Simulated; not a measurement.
# Ho(SMe)3 (C₃H₉HoS₃): rung by rung

The task here is to estimate one member of a computed series from the others.

The runs use an electronic-structure code, Gaussian basis; as each input shows.

Levels to be run: LDA/def2-TZVP, PBE-D4/def2-SVP, PBE0-D4/def2-SVP, MP2/def2-SVP, RPA/def2-SVP.

5 further runs of the same task are left out: 3 that didn't finish, 2 set aside as unsound or not needed.

## The geometry

The geometry is that of the quintet, from an earlier relaxation (PBE-D4/def2-SVP).

16 atoms, charge 0, spin multiplicity 5.

Atoms are counted from 1 here; the program's logs count them from 0.

Angles: S2–Ho1–C3 39.1°, S2–Ho1–S7 119.5°, S2–Ho1–C8 138.4°, S2–Ho1–S12 117.3°, C3–Ho1–S7 120.9°, C3–Ho1–C8 111.8°, C3–Ho1–S12 91.7°, S7–Ho1–C8 38.1°, S7–Ho1–S12 119.6°, C8–Ho1–S12 84.5°, Ho1–S2–C3 79.7°, Ho1–C3–S2 61.1°, Ho1–C3–H4 54.5°, Ho1–C3–H5 130.1°, Ho1–C3–H6 119.8°, S2–C3–H4 115.1°, S2–C3–H5 110.8°, S2–C3–H6 111.0° and more.

Ho takes a core potential in the def2 sets. No spin-orbit coupling is included.

PBE-D4/def2-TZVP was run before; its log isn't repeated, and its numbers join the tables.

The first run:

start.molden holds the orbitals of an earlier run on this state, given as this run's starting guess.

File in.yaml:

```yaml
crystal:
  periodic: [false, false, false]
  atoms:
    - {symbol: Ho, position_ang: [0.252909, 0.986482, 0.763353]}
    - {symbol: S, position_ang: [2.696893, 0.265674, 0.613728]}
    - {symbol: C, position_ang: [1.997906, -0.645475, -0.823057]}
    - {symbol: H, position_ang: [0.868736, -0.614134, -0.908833]}
    - {symbol: H, position_ang: [2.224048, -1.727854, -0.750995]}
    - {symbol: H, position_ang: [2.403007, -0.253524, -1.776288]}
    - {symbol: S, position_ang: [-0.411786, 3.310082, -0.006193]}
    - {symbol: C, position_ang: [-1.742797, 2.409869, -0.903014]}
    - {symbol: H, position_ang: [-1.715755, 1.291236, -0.770962]}
    - {symbol: H, position_ang: [-1.665103, 2.597464, -1.991886]}
    - {symbol: H, position_ang: [-2.741968, 2.731207, -0.550241]}
    - {symbol: S, position_ang: [-1.515403, -0.867173, 0.862725]}
    - {symbol: C, position_ang: [-0.344261, -2.159112, 1.464101]}
    - {symbol: H, position_ang: [0.684531, -1.767730, 1.639579]}
    - {symbol: H, position_ang: [-0.274235, -2.976805, 0.719949]}
    - {symbol: H, position_ang: [-0.716721, -2.580196, 2.418043]}
basis:
  gaussian: {orbitals: def2-TZVP, initial_orbitals: start.molden}
magnetization: {spin_polarized: true, initial_magnetization: 4}
hamiltonian: {xc: lda}
scf: {omitted_lower_state_checks: [starts]}
output: {orbitals: {seedname: orbitals}}
```

Command:

```sh
$ dft run in.yaml --threads 4 --pin off --events-out ev --progress --plain --max-ram 6963MiB
```

Steps of the session up to this table: LDA/def2-TZVP; PBE-D4/def2-SVP; PBE0-D4/def2-SVP; MP2/def2-SVP; RPA/def2-SVP.

One table of the session follows, with a row left open; its other results are not shown here.

It belongs to the step «Levels side by side». 

| level | HOMO (eV) | LUMO (eV) | gap (eV) |
| --- | --- | --- | --- |
| LDA/def2-TZVP | ? | ? | ? |
| PBE-D4/def2-SVP | -5.41 | -4.67 | 0.74 |
| PBE-D4/def2-TZVP | -5.52 | -4.77 | 0.75 |
| PBE0-D4/def2-SVP | -6.56 | -2.15 | 4.41 |

Estimate the missing values for LDA/def2-TZVP.

As computed: HOMO (eV): -5.49; LUMO (eV): -4.96; gap (eV): 0.52. In the column «HOMO (eV)» it lies between PBE-D4/def2-TZVP (-5.52) and PBE-D4/def2-SVP (-5.41).

Time and hardware: 6 timed runs behind this (inputs of 16 atoms) took 50 s to 2.9 min of wall time each (median 1.7 min), on 4 threads of Intel Xeon at 2.5 GHz. For example: PBE-D4/def2-SVP single point, 70 s; MP2/def2-SVP single point, 79 s; PBE-D4/def2-TZVP single point, 2.2 min; PBE0-D4/def2-SVP single point, 2.9 min. This isn't a like-for-like benchmark. The hosts were shared with other jobs. The program was a development build.
